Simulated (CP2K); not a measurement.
**AlHCl2O (SMILES [OH][Al]([Cl])[Cl]): a chain of runs**

Aim: a geometry optimisation (AM1), then the harmonic vibrations of AlHCl2O. 

Program for the calculation: CP2K 2026.2.

4 further runs of the same task are left out: 2 that didn't finish, 2 set aside as unsound or not needed.

## Step 1: The molecule

AlHCl2O: 5 atoms, total charge 0, spin state singlet. As SMILES, `[OH][Al]([Cl])[Cl]`. All atoms were displaced at random from a relaxed shape. The run starts from this shape.

Bond lengths: O1–Al2 1.654 Å, Al2–Cl3 2.084 Å, Al2–Cl4 2.004 Å, O1–H5 0.901 Å. Angles: O1–Al2–Cl3 115.0°, O1–Al2–Cl4 122.0°, Cl3–Al2–Cl4 122.9°, Al2–O1–H5 176.8°.

## Step 2: A geometry optimisation at AM1 (run 1)

The input, molecule.xyz:

```xyz
5

O      0.089196     1.193366     0.050404
Al    -0.054433    -0.450433    -0.070022
Cl     1.072728    -1.536662     1.305263
Cl    -1.290546    -1.315779    -1.389260
H      0.140233     2.092383     0.074237
```

The input, mol.inp:

```
&GLOBAL
  PROJECT_NAME mol
  RUN_TYPE GEO_OPT
  PRINT_LEVEL LOW
&END GLOBAL
&FORCE_EVAL
  METHOD Quickstep
  &DFT
    CHARGE 0
    MULTIPLICITY 1
    &QS
      METHOD AM1
      EPS_DEFAULT 1.0E-10
      &SE
        &COULOMB
          CUTOFF [angstrom] 50
          RC_RANGE [angstrom] 0
        &END COULOMB
        &EXCHANGE
          CUTOFF [angstrom] 50
          RC_RANGE [angstrom] 0
        &END EXCHANGE
      &END SE
    &END QS
    &POISSON
      PERIODIC NONE
      POISSON_SOLVER ANALYTIC
    &END POISSON
    &SCF
      SCF_GUESS ATOMIC
      EPS_SCF 1.0E-07
      MAX_SCF 150
      &DIAGONALIZATION
        ALGORITHM STANDARD
      &END DIAGONALIZATION
      &MIXING
        METHOD DIRECT_P_MIXING
        ALPHA 0.4
      &END MIXING
    &END SCF
    &PRINT
      &MOMENTS
        PERIODIC F
        REFERENCE COM
        MAX_MOMENT 1
      &END MOMENTS
      &MULLIKEN OFF
      &END MULLIKEN
      &HIRSHFELD OFF
      &END HIRSHFELD
    &END PRINT
  &END DFT
  &SUBSYS
    &CELL
      ABC [angstrom] 10.4 11.6 10.7
      PERIODIC NONE
    &END CELL
    &TOPOLOGY
      COORD_FILE_NAME molecule.xyz
      COORD_FILE_FORMAT XYZ
      &CENTER_COORDINATES
      &END CENTER_COORDINATES
    &END TOPOLOGY
  &END SUBSYS
&END FORCE_EVAL
&MOTION
  &GEO_OPT
    OPTIMIZER BFGS
    MAX_ITER 100
    MAX_FORCE 1.0E-04
    RMS_FORCE 6.7E-05
  &END GEO_OPT
  &PRINT
    &TRAJECTORY
      &EACH
        GEO_OPT 1
      &END EACH
    &END TRAJECTORY
    &FORCES ON
      &EACH
        GEO_OPT 1
      &END EACH
    &END FORCES
    &RESTART OFF
    &END RESTART
    &RESTART_HISTORY OFF
    &END RESTART_HISTORY
  &END PRINT
&END MOTION
```

Command:

```
OMP_NUM_THREADS=1 cp2k.psmp -i mol.inp -o mol.out
```

The program printed:

```text
CP2K| version string:                                       CP2K version 2026.2
[...]
 GLOBAL| Method name                                                        CP2K
[...]
 GLOBAL| Run type                                                        GEO_OPT
[...]
                             - Atoms:                                          5
[...]
                             - Spherical basis functions:                     17
[...]
 Number of electrons:                                                         24
[...]
     1 P_Mix/Diag. 0.40E+00    0.0     0.75693349       -38.3899294440 -3.84E+01
[...]
  *** SCF run converged in    18 steps ***
[...]
 ENERGY| Total FORCE_EVAL ( QS ) energy [hartree]            -41.712583177371862
[...]
 OPT| Step number                                                              0
[...]
 OPT| Total energy [hartree]                                      -41.7125831774
[...]
 OPT| Step number                                                             21
[...]
 OPT| Total energy [hartree]                                      -41.7504577434
[...]
 OPT| Step number                                                             22
[...]
 OPT| Total energy [hartree]                                      -41.7504579310
[...]
 ***                    GEOMETRY OPTIMIZATION COMPLETED                      ***
[...]
    10 DIIS/Diag.  0.16E-07    0.0     0.00000003       -41.7504579310 -4.26E-14
  *** SCF run converged in    10 steps ***
  Core-core repulsion energy [eV]:                           1115.73026206860550
  Core Hamiltonian energy [eV]:                             -1886.83344549037156
  Two-electron integral energy [eV]:                         -729.96910705075368
  Electronic energy [eV]:                                   -2251.81799901574823
  Total energy [eV]:                                        -1136.08773694714296
  Atomic reference energy [eV]:                              1129.11696579731779
  Heat of formation [kcal/mol]:                              -160.74981426194188
[...]
 SE_DIPOLE| Moment [Debye]          0.68171157      -0.41270427       0.80865828
 SE_DIPOLE| Derivative [a.u.]       0.00000000       0.00000000       0.00000000
 ENERGY| Total FORCE_EVAL ( QS ) energy [hartree]            -41.750457930988858
[...]
```

Wall time 0.72 s (1 thread of Arm Neoverse V1, shared host).

Steps, from the record of the run:

```tsv
step	energy from the first frame kept (eV)	largest force (eV/Å)
1	0.0000	1.4586
2	5.7867	24.5736
3	-0.1210	1.3718
4	-0.2222	1.7093
5	1.1088	7.9022
6	-0.3340	2.1229
7	-0.3950	2.4689
8	-0.3634	4.2970
9	-0.5331	2.4412
10	-0.5947	2.2594
11	-0.6708	2.8451
12	-0.8076	0.4350
13	-0.8357	0.2589
14	-0.8529	0.3971
15	-0.8589	0.3131
16	-0.8652	0.1940
17	-0.8661	0.0935
18	-0.8664	0.0198
19	-0.8664	0.0091
20	-0.8664	0.0094
21	-0.8664	0.0059
22	-0.8664	0.0040
23	-0.8664	0.0040
```

After the run. Bond lengths: O1–Al2 1.725 Å, Al2–Cl3 1.863 Å, Al2–Cl4 1.871 Å, O1–H5 0.954 Å. Angles: O1–Al2–Cl3 115.1°, O1–Al2–Cl4 118.8°, Cl3–Al2–Cl4 126.2°, Al2–O1–H5 115.6°.

## Step 3: The harmonic vibrations at AM1 (run 2)

The input, molecule.xyz:

```xyz
5

O      5.757206     6.641422     5.858702
Al     5.275303     5.055785     5.379991
Cl     6.050845     3.667706     6.351704
Cl     4.055700     4.871234     3.973191
H      5.362571     7.357704     5.366917
```

The input, qs.inp:

```
&FORCE_EVAL
   METHOD Quickstep
   &DFT
      CHARGE 0
      MULTIPLICITY 1
      &QS
         METHOD AM1
         EPS_DEFAULT 1.0E-10
         &SE
            &COULOMB
               CUTOFF [angstrom] 50
               RC_RANGE [angstrom] 0
            &END COULOMB
            &EXCHANGE
               CUTOFF [angstrom] 50
               RC_RANGE [angstrom] 0
            &END EXCHANGE
         &END SE
      &END QS
      # no periodic images
      &POISSON
         PERIODIC NONE
         POISSON_SOLVER ANALYTIC
      &END POISSON
      # self-consistent field
      &SCF
         SCF_GUESS ATOMIC
         EPS_SCF 1.0E-08
         MAX_SCF 150
         &DIAGONALIZATION
            ALGORITHM STANDARD
         &END DIAGONALIZATION
         &MIXING
            METHOD DIRECT_P_MIXING
            ALPHA 0.4
         &END MIXING
      &END SCF
      # extra output
      &PRINT
         &MOMENTS
            PERIODIC F
            REFERENCE COM
            MAX_MOMENT 1
         &END MOMENTS
         &MULLIKEN OFF
         &END MULLIKEN
         &HIRSHFELD OFF
         &END HIRSHFELD
      &END PRINT
   &END DFT
   &SUBSYS
      # vacuum box
      &CELL
         ABC [angstrom] 10 11.7 10.4
         PERIODIC NONE
      &END CELL
      &TOPOLOGY
         COORD_FILE_NAME molecule.xyz
         COORD_FILE_FORMAT XYZ
         &CENTER_COORDINATES
         &END CENTER_COORDINATES
      &END TOPOLOGY
   &END SUBSYS
&END FORCE_EVAL
&VIBRATIONAL_ANALYSIS
   DX 0.01
   INTENSITIES T
   NPROC_REP 1
   &PRINT
      &PROGRAM_RUN_INFO ON
      &END PROGRAM_RUN_INFO
   &END PRINT
&END VIBRATIONAL_ANALYSIS
&GLOBAL
   PROJECT_NAME qs
   RUN_TYPE VIBRATIONAL_ANALYSIS
   PRINT_LEVEL LOW
&END GLOBAL
```

Command:

```
OMP_NUM_THREADS=1 cp2k.psmp -i qs.inp -o qs.out
```

The program printed:

```text
CP2K| version string:                                       CP2K version 2026.2
[...]
 GLOBAL| Method name                                                        CP2K
[...]
 GLOBAL| Run type                                           VIBRATIONAL_ANALYSIS
[...]
                             - Atoms:                                          5
[...]
                             - Spherical basis functions:                     17
[...]
  Dipole moment [Debye]
    X=    0.00365473 Y=    0.00136040 Z=   -0.01403673     Total=     0.01456837
 VIB|
[...]
 VIB|Frequency (cm^-1)  1.6670046409E+02    2.0049118915E+02    2.2490086897E+02
 VIB|IR int (KM/Mole)   1.0069598446E+01    1.1590265322E+01    3.8203471874E+01
[...]
 VIB|Frequency (cm^-1)  3.7524518659E+02    5.1755639702E+02    7.3986304435E+02
 VIB|IR int (KM/Mole)   1.1030698536E+02    1.0985664585E+01    1.3662382362E+02
[...]
 VIB|Frequency (cm^-1)  9.8263949148E+02    1.0745446936E+03    3.5610932610E+03
 VIB|IR int (KM/Mole)   2.4829964763E+02    2.4816244959E+01    1.0999620016E+02
[...]
```

It took 0.98 s on 1 thread of Arm Neoverse V1, shared host.

## Step 4: Outcome

```
                               quantity            value
    run 1, AM1: total energy at the end     -41.75046 Eh
              run 1, AM1: dipole moment           1.14 D
          run 1, AM1: heat of formation  -160.7 kcal/mol
 run 2, AM1: lowest harmonic wavenumber         167 cm⁻¹
run 2, AM1: highest harmonic wavenumber        3561 cm⁻¹
          run 2, AM1: zero-point energy      46.9 kJ/mol
```

**Reading.** The optimisation (run 1, AM1) took 22 steps. All 9 modes (run 2, AM1) are real, so the shape is a minimum at this level.
